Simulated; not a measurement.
# HfGeRu: from a guess to a relaxed structure, part 2 of 2

Aim: relax a trial structure of HfGeRu and see where it ends.

DFT PBE, scalar-relativistic, plane waves, PAW. The steps go on from the part before.

**4. Spin check on a coarse mesh**

Input file input.yaml:

```yaml
crystal:
  lattice:
    - [-2.353480718, 2.5213402579, 2.664569526]
    - [2.353480718, -2.5213402579, 2.664569526]
    - [2.353480718, 2.5213402579, -2.664569526]
  atoms:
    - { symbol: Hf, position: [0.0, 0.5, 0.5] }
    - { symbol: Ge, position: [0.5, 0.0, 0.5] }
    - { symbol: Ru, position: [0.5, 0.5, 0.0], spin: 1.0 }
basis:
  ecutwfc: 420
kpoints:
  mp_grid: { grid: [6, 6, 6] }
hamiltonian:
  xc: pbe
scf:
  occupations: { method: gaussian, width: 0.1 }
  lower_state_search: "off"
output:
  forces: true
  stress: true
  eigenvalues: true
  populations: true
magnetization:
  spin_polarized: true
```

Run with:

```bash
> dft run input.yaml --threads 1 --pin off --max-ram 2560MiB --backend cpu --events-out ev --progress --plain --runs-dir out
```

Output, cut to the lines that bear on the results:

```text
[...]
SCF converged after 17 iterations
Magnetization: -0.0000 μB (28.0000 up, 28.0000 down)
Absolute magnetization: 0.0000 μB (∫|ρ↑−ρ↓|, with the PAW one-centre terms)
Spin contamination: 0.0000 ħ² per cell (⟨S²⟩ above its minimum at these occupations)
Per-site moments (μB) at R_I (Å): [(-4.334623073828811e-7, 1.0400528563837501), (-2.1740404644663112e-6, 0.9708107961750001), (-7.763970840869846e-6, 0.9708107961750001)]
Free energy (F): -25893.990449 eV
[...]
E sigma→0 (E₀):  -25893.985412 eV
Entropy (-TS):   -0.010074 eV (-3.358 meV/atom)
Fermi energy:    14.740545 eV
[...]
--- Forces (eV/Å), atoms counted from 1 ---
  atom   1  Hf     0.00000000    -0.00000000    -0.00000000
  atom   2  Ge     0.00000000     0.00000000     0.00000000
  atom   3  Ru     0.00000000     0.00000000    -0.00000000
[...]
--- Stress (GPa, compression-positive) ---
        0.021111      -0.000000      -0.000000
       -0.000000       0.240297       0.000000
       -0.000000       0.000000       0.113090
  P = ⅓ Tr σ = 0.1248 GPa (1.248 kbar)
--- Band table (eV; the first three rows and the last of 92) ---
[...]
--- Löwdin populations: 3 sites ---
  site symbol       q [e]    m [muB]
     0     Hf     25.4415     0.0000
     1     Ge     14.2669    -0.0000
     2     Ru     16.1647    -0.0000
  spilling = 0.002267 (of n_electrons = 56.000000)
```

It took 22 s on 1 thread of Intel Xeon Platinum 8259CL at 2.50GHz (Skylake/Cascade Lake), shared host; peak memory 0.52 GiB.

By site:

```csv
atom,Löwdin electrons
Hf1,25.44
Ge2,14.27
Ru3,16.16
```

The same cell is solved with trial moments on Ru. The largest site moment that stays is 0.00 μB and the cell's total 0.00 μB. The workflow keeps spin only above 0.25 μB on a site, so the next run goes without spin.

**5. Relaxation on the finer mesh**

The end of the coarse run is made exact in the group found at a tolerance of 0.06 Å and reduced to its primitive cell.

Input file input.yaml:

```yaml
crystal:
  lattice:
    - [-2.353480718, 2.5213402579, 2.664569526]
    - [2.353480718, -2.5213402579, 2.664569526]
    - [2.353480718, 2.5213402579, -2.664569526]
  atoms:
    - { symbol: Hf, position: [0.0, 0.5, 0.5] }
    - { symbol: Ge, position: [0.5, 0.0, 0.5] }
    - { symbol: Ru, position: [0.5, 0.5, 0.0] }
basis:
  ecutwfc: 420
kpoints:
  mp_grid: { grid: [14, 14, 14] }
hamiltonian:
  xc: pbe
scf:
  occupations: { method: gaussian, width: 0.1 }
output:
  forces: true
  stress: true
  eigenvalues: true
  write_density: true
  write_potential: true
  elf: true
  volumetric_format: npy
relax:
  adjacent_minimum: "off"
  f_tol: 0.01
  max_steps: 80
  cell: { stress_tol: 0.05 }
```

Run with:

```bash
> dft run input.yaml --threads 1 --pin off --max-ram 2560MiB --backend cpu --events-out ev --progress --plain --runs-dir out
```

Output:

```text
Warning: RAYON_NUM_THREADS=1 ignored (pool sized by the plan → 1); use --threads N
Engine: dft, x86_64-unknown-linux-gnu
Pseudopotentials: kind: paw
Pseudopotential: Hf, paw, valence charge 26, recommended cutoff 420 eV (normal), Hf.paw
Pseudopotential: Ge, paw, valence charge 14, recommended cutoff 420 eV (normal), Ge.paw
Pseudopotential: Ru, paw, valence charge 16, recommended cutoff 420 eV (normal), Ru.paw
Functional definition: PBE
  parameter kappa = 0.804
  parameter beta = 0.06672455060314922
  exchange = pbe_x(kappa = kappa, mu = beta*pi^2/3)
  correlation = pbe_c(beta = beta)
Crystal: 3 atoms, lattice volume = 63.245 Å³
Basis set: ecut = 420 eV, 1227 PW (Γ), exchange–correlation on 60×60×60 points (8 copies of the dense FFT grid, shifted against one another)
Bands: 34, of which v1, the nominal top of the filled ones, is band 28 counted from 1 (27 counted from 0)
Symmetry: 8 space group operations
Space group: Immm (ITA 71), of the structure as read, at distance tolerance 4.0e-5 Å
k-points: 428 of 2744
Non-local potential: Hf, projectors of the file, l = 0: 3, l = 1: 2, l = 2: 2, l = 3: 3
Non-local potential: Ge, projectors of the file, l = 0: 2, l = 1: 2, l = 2: 3, l = 3: 1
Non-local potential: Ru, projectors of the file, l = 0: 3, l = 1: 2, l = 2: 2, l = 3: 1
PAW form: soft (Blöchl's): semilocal exchange-correlation on the pseudo side does not see the compensation charge
PAW one-centre angular grid: Hf, 590 points (default); XC on 64 Gauss nodes
PAW one-centre angular grid: Ge, 590 points (default); XC on 64 Gauss nodes
PAW one-centre angular grid: Ru, 590 points (default); XC on 64 Gauss nodes
Initial density: superposition of atomic densities (neutral atoms: chi_scale 0, normalization atom), corrected by the library's trained network
Initial wavefunctions: pseudopotential atomic-orbital guess
Functional: x = pbe(κ = 0.804, μ = 0.2195149727645171), c = pbe(β = 0.06672455060314922)
SCF iter   1: F=—  HF=-25893.999942 eV  |F-HF|=—  |Δ(HF+E_count)|=         —  Δρ=8.07e-3  dr2=6.04e-2  ethr=1.77e-3  ⟨swp⟩=5.5  Hψ=49080  notcnv=0
preconditioner: auto → Kerker (q_TF=auto, 2.674 Å⁻¹)  [metal: Δε(μ)=0.007 eV  Ē_g=16.707 eV  σ=0.100 eV  W_gap=0.04  n_scr=18 (ndim 8)  ℏωp=31.7 eV  f_vac=0.001  D(μ)=2.27/eV (n_scr^D=16)]
SCF iter   2: F=—  HF=-25893.996033 eV  |F-HF|=—  |Δ(HF+E_count)|=   3.91e-3  Δρ=4.13e-3  dr2=1.59e-2  ethr=1.08e-4  ⟨swp⟩=1.0  Hψ=17980  notcnv=0
SCF iter   3: F=—  HF=-25893.993855 eV  |F-HF|=—  |Δ(HF+E_count)|=   2.18e-3  Δρ=6.72e-4  dr2=4.79e-4  ethr=2.83e-5  ⟨swp⟩=2.0  Hψ=16319  notcnv=0
SCF iter   4: F=—  HF=-25893.993774 eV  |F-HF|=—  |Δ(HF+E_count)|=   8.12e-5  Δρ=1.40e-4  dr2=1.64e-5  ethr=8.56e-7  ⟨swp⟩=2.8  Hψ=25792  notcnv=0  defer=1
SCF iter   5: F=—  HF=-25893.993779 eV  |F-HF|=—  |Δ(HF+E_count)|=   5.09e-6  Δρ=1.16e-4  dr2=9.94e-6  ethr=2.93e-8  ⟨swp⟩=2.0  Hψ=25495  notcnv=0
SCF iter   6: F=—  HF=-25893.993770 eV  |F-HF|=—  |Δ(HF+E_count)|=   8.81e-6  Δρ=3.60e-5  dr2=9.23e-7  ethr=1.78e-8  ⟨swp⟩=2.0  Hψ=25538  notcnv=0  defer=1
SCF iter   7: F=—  HF=-25893.993770 eV  |F-HF|=—  |Δ(HF+E_count)|=   1.84e-7  Δρ=1.45e-5  dr2=1.66e-7  ethr=1.65e-9  ⟨swp⟩=2.0  Hψ=22894  notcnv=0  defer=1
SCF iter   8: F=-25893.993770 eV  HF=-25893.993770 eV  |F-HF|=1.48e-8  |Δ(HF+E_count)|=   8.36e-8  Δρ=7.90e-6  dr2=5.59e-8  ethr=1.79e-10  ⟨swp⟩=11.3  Hψ=97199  notcnv=0
SCF 1 converged in 8 iterations: F = -25893.993770 eV  dr2 = 5.59e-8
relax step   1: F+E_penalty+E_count = -25893.99377030 eV  Δ(F+E_penalty+E_count) = +0.000e0 eV  max|allowed force component| = 3.313e-29 eV/Å  Δτ_max = 0.0000 Å  P = +0.085 GPa  Ω = 63.245 Å³  (8 SCF iters, dr2 threshold 1.00e-7 eV, accepted)
Crystal: 3 atoms, lattice volume = 63.320 Å³
Initial density: handed on by an earlier stage of this run
Initial wavefunctions: those handed on with the density
iter 1 solved again at ethr=1.95e-7 eV; its pass at ethr=3.10e-3 eV (dr2=1.09e-4 eV) is discarded
SCF iter   1: F=—  HF=-25893.993790 eV  |F-HF|=—  |Δ(HF+E_count)|=         —  Δρ=2.85e-4  dr2=1.05e-4  ethr=1.95e-7  ⟨swp⟩=2.0  Hψ=61050  notcnv=0
preconditioner: auto → Kerker (q_TF=auto, 2.673 Å⁻¹)  [metal: Δε(μ)=0.003 eV  Ē_g=16.720 eV  σ=0.100 eV  W_gap=0.02  n_scr=18 (ndim 8)  ℏωp=31.6 eV  f_vac=0.000  D(μ)=2.34/eV (n_scr^D=16)]
SCF iter   2: F=—  HF=-25893.993783 eV  |F-HF|=—  |Δ(HF+E_count)|=   6.75e-6  Δρ=1.41e-4  dr2=2.74e-5  ethr=1.88e-7  ⟨swp⟩=1.0  Hψ=14552  notcnv=0
SCF iter   3: F=—  HF=-25893.993781 eV  |F-HF|=—  |Δ(HF+E_count)|=   2.15e-6  Δρ=2.63e-5  dr2=8.46e-7  ethr=4.89e-8  ⟨swp⟩=1.1  Hψ=14610  notcnv=0
SCF iter   4: F=—  HF=-25893.993781 eV  |F-HF|=—  |Δ(HF+E_count)|=   1.19e-7  Δρ=1.19e-5  dr2=7.75e-8  ethr=1.51e-9  ⟨swp⟩=2.0  Hψ=25231  notcnv=0
iter 5 did not close the SCF: its close was put off for the readings that it lacked (scf_convergence_deferred on its scf_iter line)
SCF iter   5: F=-25893.993781 eV  HF=-25893.993781 eV  |F-HF|=1.35e-8  |Δ(HF+E_count)|=   5.97e-8  Δρ=5.04e-6  dr2=2.37e-8  ethr=1.38e-10  ⟨swp⟩=2.0  Hψ=25430  notcnv=0
SCF iter   6: F=-25893.993781 eV  HF=-25893.993781 eV  |F-HF|=1.34e-9  |Δ(HF+E_count)|=   3.65e-9  Δρ=1.94e-6  dr2=4.28e-9  ethr=4.24e-11  ⟨swp⟩=5.1  Hψ=85362  notcnv=0
SCF 2 converged in 6 iterations: F = -25893.993781 eV  dr2 = 4.28e-9
relax step   2: F+E_penalty+E_count = -25893.99378083 eV  Δ(F+E_penalty+E_count) = -1.053e-5 eV  max|allowed force component| = 6.732e-29 eV/Å  Δτ_max = 0.0000 Å  P = -0.039 GPa  Ω = 63.320 Å³  energy of the carried Pulay correction = -1.941e-5 eV  (6 SCF iters, dr2 threshold 8.95e-8 eV, accepted)
Crystal: 3 atoms, lattice volume = 63.286 Å³
iter 1 solved again at ethr=3.53e-8 eV; its pass at ethr=3.10e-3 eV (dr2=1.97e-5 eV) is discarded
SCF iter   1: F=—  HF=-25893.993796 eV  |F-HF|=—  |Δ(HF+E_count)|=         —  Δρ=1.18e-4  dr2=1.94e-5  ethr=3.53e-8  ⟨swp⟩=2.0  Hψ=61051  notcnv=0
preconditioner: auto → Kerker (q_TF=auto, 2.673 Å⁻¹)  [metal: Δε(μ)=0.003 eV  Ē_g=16.722 eV  σ=0.100 eV  W_gap=0.02  n_scr=18 (ndim 8)  ℏωp=31.7 eV  f_vac=0.000  D(μ)=2.34/eV (n_scr^D=16)]
SCF iter   2: F=—  HF=-25893.993801 eV  |F-HF|=—  |Δ(HF+E_count)|=   5.05e-6  Δρ=6.00e-5  dr2=5.40e-6  ethr=3.46e-8  ⟨swp⟩=1.0  Hψ=14552  notcnv=0
SCF iter   3: F=—  HF=-25893.993797 eV  |F-HF|=—  |Δ(HF+E_count)|=   4.44e-6  Δρ=1.20e-5  dr2=2.04e-7  ethr=9.63e-9  ⟨swp⟩=1.5  Hψ=14843  notcnv=0
SCF iter   4: F=—  HF=-25893.993797 eV  |F-HF|=—  |Δ(HF+E_count)|=   5.15e-8  Δρ=6.39e-6  dr2=2.24e-8  ethr=3.65e-10  ⟨swp⟩=2.0  Hψ=25719  notcnv=0
iter 5 did not close the SCF: its close was put off for the readings that it lacked (scf_convergence_deferred on its scf_iter line)
SCF iter   5: F=-25893.993797 eV  HF=-25893.993797 eV  |F-HF|=1.30e-9  |Δ(HF+E_count)|=   1.84e-8  Δρ=2.55e-6  dr2=4.67e-9  ethr=4.00e-11  ⟨swp⟩=2.0  Hψ=22614  notcnv=0
SCF iter   6: F=-25893.993797 eV  HF=-25893.993797 eV  |F-HF|=1.49e-9  |Δ(HF+E_count)|=  5.97e-10  Δρ=1.19e-6  dr2=8.67e-10  ethr=8.34e-12  ⟨swp⟩=4.8  Hψ=81722  notcnv=0
SCF 3 converged in 6 iterations: F = -25893.993797 eV  dr2 = 8.67e-10
relax step   3: F+E_penalty+E_count = -25893.99379685 eV  Δ(F+E_penalty+E_count) = -1.601e-5 eV  max|allowed force component| = 1.850e-28 eV/Å  Δτ_max = 0.0000 Å  P = +0.013 GPa  Ω = 63.286 Å³  energy of the carried Pulay correction = -9.654e-6 eV  (6 SCF iters, dr2 threshold 1.81e-8 eV, accepted)
Initial wavefunctions: pseudopotential atomic-orbital guess (no wavefunctions were taken with the density)
iter 1 solved again at ethr=9.28e-8 eV; its pass at ethr=3.10e-3 eV (dr2=5.20e-5 eV) is discarded
SCF iter   1: F=—  HF=-25893.993802 eV  |F-HF|=—  |Δ(HF+E_count)|=         —  Δρ=2.02e-6  dr2=1.10e-9  ethr=9.28e-8  ⟨swp⟩=3.0  Hψ=90090  notcnv=0
eigensolver tolerance schedule: the retry pair's looser diagonalisation over-reported the residual by 47389.94 of it (diagonalisation noise at an unbounded share of the residual, at the tolerance the schedule requests for it); recorded, not acted on — ethr = c·dr2/N_el stays at c = 1.0e-1
SCF iter   2: F=—  HF=-25893.993806 eV  |F-HF|=—  |Δ(HF+E_count)|=   3.86e-6  Δρ=1.07e-6  dr2=5.52e-10  ethr=1.96e-12  ⟨swp⟩=3.1  Hψ=33848  notcnv=0
SCF iter   3: F=—  HF=-25893.993806 eV  |F-HF|=—  |Δ(HF+E_count)|=  2.18e-11  Δρ=6.33e-7  dr2=2.96e-10  ethr=1.00e-12  ⟨swp⟩=2.2  Hψ=18445  notcnv=0
SCF iter   4: F=—  HF=-25893.993806 eV  |F-HF|=—  |Δ(HF+E_count)|=  2.91e-11  Δρ=3.21e-7  dr2=8.93e-11  ethr=1.00e-12  ⟨swp⟩=2.0  Hψ=17436  notcnv=0
iter 5 did not close the SCF: its close was put off for the readings that it lacked (scf_convergence_deferred on its scf_iter line)
SCF iter   5: F=-25893.993806 eV  HF=-25893.993806 eV  |F-HF|=7.28e-12  |Δ(HF+E_count)|=  2.91e-11  Δρ=1.28e-7  dr2=1.72e-11  ethr=1.00e-12  ⟨swp⟩=1.8  Hψ=17474  notcnv=0
SCF iter   6: F=-25893.993806 eV  HF=-25893.993806 eV  |F-HF|=1.46e-11  |Δ(HF+E_count)|=  7.28e-12  Δρ=4.81e-8  dr2=1.91e-12  ethr=1.00e-12  ⟨swp⟩=4.0  Hψ=60707  notcnv=0
SCF 4 converged in 6 iterations: F = -25893.993806 eV  dr2 = 1.91e-12
relax step   4: F+E_penalty+E_count = -25893.99380624 eV  Δ(F+E_penalty+E_count) = -9.393e-6 eV  max|allowed force component| = 1.820e-28 eV/Å  Δτ_max = 0.0000 Å  P = +0.013 GPa  Ω = 63.286 Å³  stress off target by 2.76e-2 GPa  SCF on the basis re-selected at this cell (its energy is not comparable with the rows above)  (6 SCF iters)
basis re-selected at this cell: Δ(F+E_penalty+E_count) = -9.393e-6 eV, ΔP = -0.000 GPa vs the last step (what re-selecting the basis moved, of the pressure what is left beyond the Pulay correction that the steps carried, after the strain that the cell walked since its last selection, with what the two solves' SCF thresholds leave and, on support functions, any second-order correction that the steps lacked; it is no measure of the basis error at this ecutwfc). This SCF's stress stands 2.76e-2 GPa from its target on what of the cell is left free (relax.cell.stress_tol is 5.00e-2 GPa) and its largest allowed force component is 1.82e-28 eV/Å (relax.f_tol is 1.00e-2 eV/Å): within both
SCF converged after 6 iterations
Free energy (F): -25893.993806 eV
Harris-Foulkes:  -25893.993806 eV  (|F-HF|=1.46e-11)
Internal energy: -25893.982113 eV  (E = F + TS)
E sigma→0 (E₀):  -25893.987959 eV
Entropy (-TS):   -0.011694 eV (-3.898 meV/atom)
Fermi energy:    14.707739 eV
--- Per-component energies (eV) ---
  E_band       = -355.334066
  E_kinetic    = 1051.268637
  E_local      = -10003.465196  (includes V_loc(G=0)·N_el)
  E_nonlocal   = -480.158087
  E_hartree    = 4377.879624
  E_xc         = -564.970956
  E_vxc        = -568.379609  (∫ρ·V_xc dr)
  E_paw        = -12407.938253  (= ΣΔE_a)
  E_vpaw       = 889.640836  (= ΣTr[D̂ρ^β])
  E_aug_tail   = 0.000132  (compensation charges beyond the density's cutoff)
  E_ewald      = -7866.598012
  E_smearing   = -0.011694  (= −TS)
  E_closure    = 0.000000  (closes the sum)
  Σ components = -25893.993806   (vs F -25893.993806, Δ=0.00e0)
--- Forces (eV/Å), atoms counted from 1 ---
  atom   1  Hf    -0.00000000     0.00000000     0.00000000
  atom   2  Ge    -0.00000000     0.00000000     0.00000000
  atom   3  Ru    -0.00000000     0.00000000    -0.00000000
  max |Σ_I F_I| component: 3.21e-28 eV/Å
--- Stress (GPa, compression-positive) ---
        0.013030      -0.000000      -0.000000
       -0.000000       0.027563       0.000000
       -0.000000       0.000000      -0.001224
  P = ⅓ Tr σ = 0.0131 GPa (0.131 kbar)
--- Band table (eV; the first three rows and the last of 428) ---
  k-point 0: bands = ["-57.2302", "-47.9304", "-27.4644", "-27.4458", "-27.0888", "-16.6773", "-16.5206", "-16.4767", "-9.6366", "-9.6059", "-9.5648", "-9.5575", "-9.4953", "2.0543", "2.0564", "2.0782", "2.1099", "2.1109", "2.1624", "2.1672", "4.5453", "10.7709", "11.4503", "11.5690", "12.1891", "12.8859", "15.2952", "15.3061", "15.4557", "15.4941", "17.1687", "18.1707", "18.3023", "18.5594"]
  k-point 1: bands = ["-57.2301", "-47.9305", "-27.4649", "-27.4439", "-27.0888", "-16.6779", "-16.5211", "-16.4829", "-9.6365", "-9.6058", "-9.5629", "-9.5572", "-9.4950", "2.0541", "2.0561", "2.0782", "2.1097", "2.1108", "2.1622", "2.1667", "4.6029", "10.8309", "11.4302", "11.6048", "12.1719", "12.8471", "14.5840", "15.3557", "15.5345", "16.1253", "17.0984", "18.0338", "18.2562", "18.6214"]
  k-point 2: bands = ["-57.2300", "-47.9308", "-27.4663", "-27.4384", "-27.0890", "-16.6796", "-16.5225", "-16.5003", "-9.6361", "-9.6056", "-9.5575", "-9.5563", "-9.4942", "2.0532", "2.0551", "2.0784", "2.1093", "2.1107", "2.1617", "2.1652", "4.7703", "10.9837", "11.3843", "11.6942", "12.1489", "12.7729", "13.7791", "15.5023", "15.7334", "16.7264", "16.8746", "17.7674", "18.0397", "18.7172"]
  k-point 427: bands = ["-57.2300", "-47.9300", "-27.4667", "-27.4488", "-27.0919", "-16.6874", "-16.5354", "-16.4882", "-9.6375", "-9.6024", "-9.5652", "-9.5549", "-9.4921", "2.0517", "2.0581", "2.0805", "2.1044", "2.1141", "2.1636", "2.1672", "5.6640", "10.9783", "12.3306", "12.4095", "12.8804", "12.9261", "13.1281", "13.2086", "13.4960", "15.4177", "17.1698", "17.1821", "18.4058", "18.4927"]
--- Relaxed structure (3 steps of the walk, 3 accepted, 1 SCFs on fresh bases) ---
  F+E_penalty+E_count = -25893.99380624 eV   max|allowed force component| = 1.820e-28 eV/Å   (the final SCF, on the basis selected at the relaxed cell)
  cell:  # Å, volume = 63.2863 Å³
    - [-2.35480563707433, 2.5202458855655707, 2.665946497181012]
    - [2.35480563707433, -2.5202458855655707, 2.665946497181012]
    - [2.35480563707433, 2.5202458855655707, -2.665946497181012]
  atoms:
    - { symbol: Hf, position: [-2.6456078561064745e-20, 0.5, 0.5] }
    - { symbol: Ge, position: [0.5000000000000001, 2.5514739288814025e-33, 0.5000000000000001] }
    - { symbol: Ru, position: [0.5000000000000001, 0.5000000000000001, -3.3910816458416476e-20] }
```

Wall time 3.7 min (1 thread of Intel Xeon Platinum 8259CL at 2.50GHz (Skylake/Cascade Lake), shared host); peak memory 0.97 GiB.

The steps of the relaxation:

```
step  E - E(step 1) (eV/cell)  largest force component (eV/Å)  pressure (GPa)  volume (Å³)
   1                   0.0000                          0.0000            0.09        63.25
   2                   0.0000                          0.0000           -0.04        63.32
   3                   0.0000                          0.0000            0.01        63.29
   4                   0.0000                          0.0000            0.01        63.29
```

Step 1 is the start. Step 4 repeats the geometry before it on a plane-wave basis chosen anew for that cell, so its energy need not be comparable with the rows above.

Lengths and angles in the start's conventional setting:

|  | before | after | change |
| --- | --- | --- | --- |
| a (Å) | 4.707 | 4.710 | +0.1 % |
| b (Å) | 5.043 | 5.040 | 0.0 % |
| c (Å) | 5.329 | 5.332 | +0.1 % |
| volume (Å³/atom) | 21.08 | 21.10 | +0.1 % |
| shortest distance (Å) | 2.353 | 2.355 | +0.1 % |
| space group (0.01 Å) | Immm | Immm | same |

The run keeps the 8 symmetry operations of the start, so it could not have lowered the symmetry.

Axes a, b and c in the maps are those of this run's conventional cell (a, b, c = 4.710, 5.040, 5.332 Å).

Density in a lattice plane of the grid's cell (edges 4.71 and 5.33 Å, at 0.000 of the third edge), which holds Hf and Ge and Ru.

Ten even steps from ' ' (0.04 e/Å³) to '@' (56.50 e/Å³):
```
                  ::--==--::                
                    ......                  
                                            
                                            
                                            
                                            
                                            
..                                          
......              ::==::              ....
......            ..++@@++..            ....
......              ::==::              ....
..                                          
                                            
                                            
                                            
                                            
                                            
                    ......                  
                  ::--==--::                
                ..::++**++::..              
```
Columns run along the first of these edges and rows up along the second, over one cell in 22 and 20 even steps from the bottom left corner. Atoms in the plane (fractional): Hf at (0.50, 0.00), Ge at (0.50, 0.50), Ru at (0.00, 0.50).

ELF in the same plane.

Ten even steps from '0' (0.02) to '9' (0.85):
```
2211001589999985100112
2222101368999863101222
3333211124666421112333
3333332212222212233333
2223344444444444443322
3322345666555666543223
6543235665444566532345
7764335553212355533467
5676434531000135434676
1477434530030035434774
5676434531000135434676
7764335553212355533467
6543235665444566532345
3322345666555666543223
2223344444444444443322
3333332212222212233333
3333211124666421112333
2222101368999863101222
2211001589999985100112
1111002699989996200111
```
Columns run along the first of these edges and rows up along the second, over one cell in 22 and 20 even steps from the bottom left corner. Atoms in the plane (fractional): Hf at (0.50, 0.00), Ge at (0.50, 0.50), Ru at (0.00, 0.50).

Both are smooth fields of the valence electrons: close to the nuclei they are not physical.

Maxima of ELF outside the ion cores: 0.62 beside Ge, off the lines to its neighbours, 1.3 Å from Ge.

**6. What came out**

This closing draws on all 2 parts. Changes of volume or cell count from the first structure of part 1.

```
                              quantity                                                                      value
symmetry at the end (tolerance 0.05 Å)                                                  space group Immm (No. 71)
                     conventional cell  a = 4.710 Å, b = 5.040 Å, c = 5.332 Å, α = 90.00°, β = 90.00°, γ = 90.00°
                                volume                                                              21.10 Å³/atom
              energy over the elements                                                              +0.35 eV/atom
                       gap on the mesh                                                               none (metal)
```

In words: The space group Immm (No. 71) is kept, and the volume per atom grows by 22.9 % from the first guess. With a positive formation energy it can't be a ground state. No finished test with a distortion of lower symmetry is shown, so the end may be a saddle point. The runs treat Hf without spin-orbit coupling. Other magnetic orders were not searched.
